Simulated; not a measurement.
This script for a ladder of methods at one geometry of C3H7AlGe, SMILES [CH3][Al]1[CH]=[C]1[GeH3] with the program, Python API holds a mistake.

Script `methods.py`:
```python
'''One geometry of C3H7AlGe, method by method.'''

from pathlib import Path

import dft as az
import numpy as np

ECUT = 'def2-SVP'


def main() -> None:
    geometry_ang = [
        ('C', [-2.6365, 0.2689, 0.6396]),
        ('Al', [-0.736, -0.0674, 0.706]),
        ('C', [0.8464, -0.3388, 1.4815]),
        ('C', [1.0356, -0.1972, 0.0621]),
        ('Ge', [2.0835, -0.1357, -1.508]),
        ('H', [-3.0914, -0.0286, -0.3416]),
        ('H', [-2.8263, 1.4088, 0.7224]),
        ('H', [-3.1581, -0.193, 1.4543]),
        ('H', [1.4066, -0.4608, 2.477]),
        ('H', [2.5314, 1.3377, -1.7027]),
        ('H', [1.2753, -0.6321, -2.6998]),
        ('H', [3.3464, -1.0169, -1.2568]),
    ]
    geometry = az.Crystal.molecule()
    for symbol, xyz in geometry_ang:
        geometry = geometry.atom(symbol, xyz)

    model = geometry.calculation().basis(ECUT)

    print('functional    E (Ha)        dipole (D)   HOMO (eV)  LUMO (eV)')
    for name in ['b3lyp', 'cam_b3lyp', 'hf', 'hse06', 'lc_wpbe']:
        summary = model.functional(name).forces().orbitals().run(threads=1, pin='off', runs_dir='runs').report
        lines = Path(summary['orbitals_path']).read_text().splitlines()
        field_of = lambda key: [line.split('=')[1].strip() for line in lines if line.startswith(key)]
        orbitals = [(27.211386 * float(e), s, float(n)) for e, s, n in zip(field_of('Ene='), field_of('Spin='), field_of('Occup='))]
        homo = max(e for e, _, n in orbitals if n > 0.5)
        lumo = min(e for e, _, n in orbitals if n < 0.5)
        dipole = 4.803205 * np.linalg.norm(summary['charge_distribution']['dipole_moment_e_ang'])
        print(f'{name:10s} {summary["free_energy_ev"] / 27.211386246:14.6f} {dipole:9.3f} {homo:11.3f} {lumo:10.3f}')


if __name__ == '__main__':
    main()
```

`python methods.py` gives:
```text
Traceback (most recent call last):
  File "methods.py", line 45, in <module>
    main()
    ~~~~^^
  File "methods.py", line 30, in main
    model = geometry.calculation().basis(ECUT)
  ...
dft.errors.InputError: .basis: cutoff (an energy: a number in eV, or e.g. 30 * az.Ry) is a number, got 'def2-SVP'
```
(Library frames cut from the traceback.)

Find the fault and give the corrected script.

The fault: the basis name must go under gaussian=. Mended:

```diff
--- before
+++ after
@@ -7,3 +7,3 @@
 
-ECUT = 'def2-SVP'
+BASIS = 'def2-SVP'
 
@@ -29,3 +29,3 @@
 
-    model = geometry.calculation().basis(ECUT)
+    model = geometry.calculation().basis(gaussian=BASIS)
```

After the fix:

```console
$ python methods.py
functional    E (Ha)        dipole (D)   HOMO (eV)  LUMO (eV)
b3lyp        -2437.503824     2.149      -5.387     -0.828
cam_b3lyp    -2437.478474     2.164      -6.833      0.539
hf           -2434.429099     2.329      -8.183      2.443
hse06        -2436.899553     2.177      -5.206     -1.062
lc_wpbe      -2436.993502     2.235      -8.135      1.622
```

What to keep in mind:
- Total energies depend on the basis set; only differences at equal settings carry meaning.
- The geometry is a force-field or estimated start, not a minimum of this method, and the basis set is short of its limit. A lower total doesn't mark the better method: functionals have no common bound, and MP2 and coupled cluster aren't variational.
- b3lyp holds the VWN-RPA fit, as in Gaussian; the form of ORCA and Turbomole is b3lyp5.
- Levels such as HOMO and LUMO are orbital energies: with these approximate functionals they aren't the ionisation energy and electron affinity, and their gap isn't the fundamental gap.
- hse06 follows the composition of plane-wave codes, whose totals differ by tens of mHa, up to about 0.1 Ha, from the form usual in Gaussian-basis programs (wpbeh).
- Finished in 26 s on 1 thread of Intel(R) Xeon(R) Platinum 8488C (Sapphire Rapids) (shared host), peak memory 0.43 GiB.

(Lines on the test bed's own set-up are left out of the output.)
